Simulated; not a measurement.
# AlFH4OSi: rigid scan of one bond length, by script

How does the energy of AlFH4OSi change as one bond is stretched? A script is to give a rigid scan of one bond length; the system is AlFH4OSi.

Computed with the Python package of the program. Level of theory: PBE/6-31G*.

## Step 1: Starting point

Bond lengths: O1–Si2 1.669 Å, Si2–F3 1.657 Å, Si2–Al4 2.312 Å, O1–H5 1.042 Å, Si2–H6 1.474 Å, Al4–H7 1.607 Å, Al4–H8 1.620 Å. Angles: O1–Si2–F3 107.6°, O1–Si2–Al4 110.5°, O1–Si2–H6 110.0°, F3–Si2–Al4 107.7°, F3–Si2–H6 109.8°, Al4–Si2–H6 111.2°, Si2–O1–H5 105.3°, Si2–Al4–H7 121.3°, Si2–Al4–H8 119.6°, H7–Al4–H8 119.0°.

The script reads alfh4osi.xyz:

```xyz
8

O     0.38890    1.78940   -0.58190
Si    0.58170    0.48390    0.43970
F     2.19390    0.10390    0.46800
Al   -0.55840   -1.35520   -0.37500
H    -0.61710    2.04960   -0.50920
H     0.12640    0.83400    1.79670
H    -0.55230   -2.75710    0.41090
H    -1.47080   -1.20560   -1.70500
```

## Step 2: The script

The input, alfh4osi.py:

```python
import dft as az
import matplotlib.pyplot as plt
import numpy as np


def main() -> None:
    geometry = az.Crystal.molecule_from_extxyz("alfh4osi.xyz")

    symbols = [site.symbol for site in geometry.cartesian_sites]
    start = np.array([site.position_ang for site in geometry.cartesian_sites])
    axis = (start[6] - start[3]) / np.linalg.norm(start[6] - start[3])
    moving = [6]
    lengths, energies = [1.414, 1.479, 1.543, 1.607, 1.671, 1.736, 1.8, 1.896], []
    for length in lengths:
        xyz = start.copy()
        xyz[moving] += (length - np.linalg.norm(start[6] - start[3])) * axis
        point = az.Crystal.molecule()
        for symbol, place in zip(symbols, xyz):
            point = point.atom(symbol, place.tolist())
        model = (
            point.calculation()
            .basis(gaussian="6-31G*")
            .functional("PBE")
        )
        summary = model.run(threads=1).report
        energies.append(summary["free_energy_ev"])
        print(f"r = {length:6.3f} A  E = {energies[-1]:.5f} eV  <S^2> = {abs(summary['mean_field']['state']['spin_squared']):.3f}")

    fit = np.polynomial.Polynomial.fit(lengths, np.array(energies) - min(energies), 4).convert()
    roots = [r.real for r in fit.deriv().roots() if abs(r.imag) < 1e-9 and fit.deriv(2)(r.real) > 0]
    r_e = min(roots, key=lambda r: abs(r - lengths[int(np.argmin(energies))]))
    print(f"minimum of the fit at {r_e:.4f} A, force constant {fit.deriv(2)(r_e):.2f} eV/A^2")
    plt.figure(figsize=(4.5, 3))
    plt.plot(lengths, np.array(energies) - min(energies), "o-")
    plt.xlabel("bond length (A)")
    plt.ylabel("E - E(min) (eV)")
    plt.tight_layout()
    plt.savefig("scan.png", dpi=100)


if __name__ == "__main__":
    main()
```

## Step 3: The calls as engine input

The package turns the script's settings into the engine's input (first run):

```yaml
crystal:
  periodic: [false, false, false]
  atoms:
    - { symbol: O, position_ang: [0.3889, 1.7894, -0.5819] }
    - { symbol: Si, position_ang: [0.5817, 0.4839, 0.4397] }
    - { symbol: F, position_ang: [2.1939, 0.1039, 0.468] }
    - { symbol: Al, position_ang: [-0.5584, -1.3552, -0.375] }
    - { symbol: H, position_ang: [-0.6171, 2.0496, -0.5092] }
    - { symbol: H, position_ang: [0.1264, 0.834, 1.7967] }
    - { symbol: H, position_ang: [-0.5530331794693492, -2.588600934740903, 0.3164400418095981] }
    - { symbol: H, position_ang: [-1.4708, -1.2056, -1.705] }
basis:
  gaussian:
    orbitals: "6-31G*"
hamiltonian:
  xc: pbe
```

## Step 4: Launch

Started as:

```sh
$ python alfh4osi.py
```

What it wrote:

```text
r =  1.414 A  E = -19290.82220 eV  <S^2> = 0.000
r =  1.479 A  E = -19291.00783 eV  <S^2> = 0.000
r =  1.543 A  E = -19291.10502 eV  <S^2> = 0.000
r =  1.607 A  E = -19291.13603 eV  <S^2> = 0.000
r =  1.671 A  E = -19291.11564 eV  <S^2> = 0.000
r =  1.736 A  E = -19291.05443 eV  <S^2> = 0.000
r =  1.800 A  E = -19290.96378 eV  <S^2> = 0.000
r =  1.896 A  E = -19290.78733 eV  <S^2> = 0.000
minimum of the fit at 1.6106 A, force constant 12.37 eV/A^2
```

Wall time 13 s (1 thread of Arm Neoverse V2, shared host); peak memory 0.22 GiB.

## Step 5: What changed from run to run

The engine's inputs for some of the other runs:

Run 3, against run 1:

```diff
@@ -10 +10 @@
-    - { symbol: H, position_ang: [-0.5530331794693492, -2.588600934740903, 0.3164400418095981] }
+    - { symbol: H, position_ang: [-0.5525435614718569, -2.7011247823940687, 0.3795204982406011] }
```

Run 7, against run 1:

```diff
@@ -10 +10 @@
-    - { symbol: H, position_ang: [-0.5530331794693492, -2.588600934740903, 0.3164400418095981] }
+    - { symbol: H, position_ang: [-0.5515681209652251, -2.925300199811616, 0.5051924153163202] }
```

Run 8, against run 1:

```diff
@@ -10 +10 @@
-    - { symbol: H, position_ang: [-0.5530331794693492, -2.588600934740903, 0.3164400418095981] }
+    - { symbol: H, position_ang: [-0.5512037540833705, -3.0090388771349024, 0.5521360107998572] }
```

Lines on the test bed's own set-up are left out of the output.

## Step 6: The runs side by side

From the records of these 8 runs:

| run | distance (Å) | energy from run 4 (eV) | SCF cycles | CPU time (s) |
| --- | --- | --- | --- | --- |
| 1 | 1.41 | 0.3138 | 17 | 1.5 |
| 2 | 1.48 | 0.1282 | 17 | 1.5 |
| 3 | 1.54 | 0.0310 | 17 | 1.5 |
| 4 | 1.61 | 0.0000 | 17 | 1.5 |
| 5 | 1.67 | 0.0204 | 17 | 1.5 |
| 6 | 1.74 | 0.0816 | 17 | 1.5 |
| 7 | 1.80 | 0.1723 | 17 | 1.5 |
| 8 | 1.90 | 0.3487 | 16 | 1.4 |

## Step 7: What came out

```
                        quantity     value
bond length at the fit's minimum  1.6106 Å
                   runs compared         8
                 range of energy  0.349 eV
      lowest point, distance (Å)      1.61
```

**Reading.** The curve has its lowest point inside the range, at 1.61. The ends stand 0.314 and 0.349 eV above it. The distance scanned is the script's pair 3, 6. Reading the output:
- The rest of the molecule is held rigid at a force-field or estimated start geometry, and the basis set is modest; single-reference methods fail as a bond breaks.
- The orbitals are restricted, so S² is zero by construction.
